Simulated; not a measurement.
# ScTa3F: what a guessed cell relaxes into

Aim: relax a trial structure of ScTa3F and see where it ends.

Computed with an electronic-structure code (DFT PBE, scalar-relativistic, plane waves, PAW, unless a step's input says otherwise).

### Step 1. The starting structure

The structure is cubic, space group Pm-3m (No. 221). The conventional cell has a = 4.370 Å, b = 4.370 Å, c = 4.370 Å, α = 90.00°, β = 90.00°, γ = 90.00°. Around Sc (site symmetry m-3m) lie 12 Ta at 3.09 Å. Around Ta (site symmetry 4/mmm) lie 2 F at 2.19 Å. F (site symmetry m-3m) is surrounded by 6 Ta at 2.19 Å.

Coordinates:

```xyz
5
Lattice="4.3704 0.0000 0.0000 0.0000 4.3704 0.0000 0.0000 0.0000 4.3704" Properties=species:S:1:pos:R:3 pbc="T T T"
Sc    0.0000    0.0000    0.0000
Ta    2.1852    2.1852    0.0000
Ta    2.1852    0.0000    2.1852
Ta    0.0000    2.1852    2.1852
F     2.1852    2.1852    2.1852
```

Recipe of the guess: species swapped into a database cell of Dy3AlN (Pm-3m, No. 221), with Ta on the Dy sites, Sc on the Al sites and F on the N sites. Lengths come from tabulated atomic sizes and are only a guess.

### Step 2. A first look at the guess

Input file input.yaml:

```yaml
crystal:
  lattice:
    - [4.37037321, 0.0, 0.0]
    - [0.0, 4.37037321, 0.0]
    - [0.0, 0.0, 4.37037321]
  atoms:
    - { symbol: Sc, position: [0.0, 0.0, 0.0] }
    - { symbol: Ta, position: [0.5, 0.5, 0.0] }
    - { symbol: Ta, position: [0.5, 0.0, 0.5] }
    - { symbol: Ta, position: [0.0, 0.5, 0.5] }
    - { symbol: F, position: [0.5, 0.5, 0.5] }
basis:
  ecutwfc: 420
kpoints:
  mp_grid: { grid: [4, 4, 4] }
hamiltonian:
  xc: pbe
scf:
  occupations: { method: gaussian, width: 0.1 }
  lower_state_search: "off"
output:
  forces: true
  stress: true
  eigenvalues: true
```

Run with:

```sh
dft run input.yaml --threads 1 --pin off --max-ram 2560MiB --backend cpu --events-out ev --progress --plain --runs-dir out
```

The session goes on with these runs: spin check on a coarse mesh; rough relaxation on the coarse mesh; final relaxation.

What does the calculation give? Wanted: conventional cell; volume; energy over the elements; gap on the mesh.

As calculated:

| quantity | value |
| --- | --- |
| symmetry at the end (tolerance 0.05 Å) | space group Pm-3m (No. 221) |
| conventional cell | a = 4.415 Å, b = 4.415 Å, c = 4.415 Å, α = 90.00°, β = 90.00°, γ = 90.00° |
| volume | 17.21 Å³/atom |
| energy over the elements (uncorrected; H, N, O, F and Cl as molecules) | +0.09 eV/atom |
| gap on the mesh | none (metal) |

**Reading.** The space group Pm-3m (No. 221) is kept, and the volume per atom grows by 3.1 % from the first guess. With a positive formation energy it can't be a ground state. No finished test with a distortion of lower symmetry is shown, so the end may be a saddle point. Spin-orbit coupling is left out for Ta. A spin-polarised run here lost its starting moments, which speaks against magnetism, though one start doesn't rule it out. Other magnetic orders were not searched.

Wall-clock times with 5 atoms in the input, where recorded: PBE single point (3 runs), 6.5 to 17 s each; PBE cell relaxation (2 runs), 19 to 55 s each. They ran on one thread of Intel Xeon at 2.5 GHz (Skylake/Cascade Lake). The times give a sense of scale, and aren't a controlled comparison. The hosts were shared, and the program was a development build.
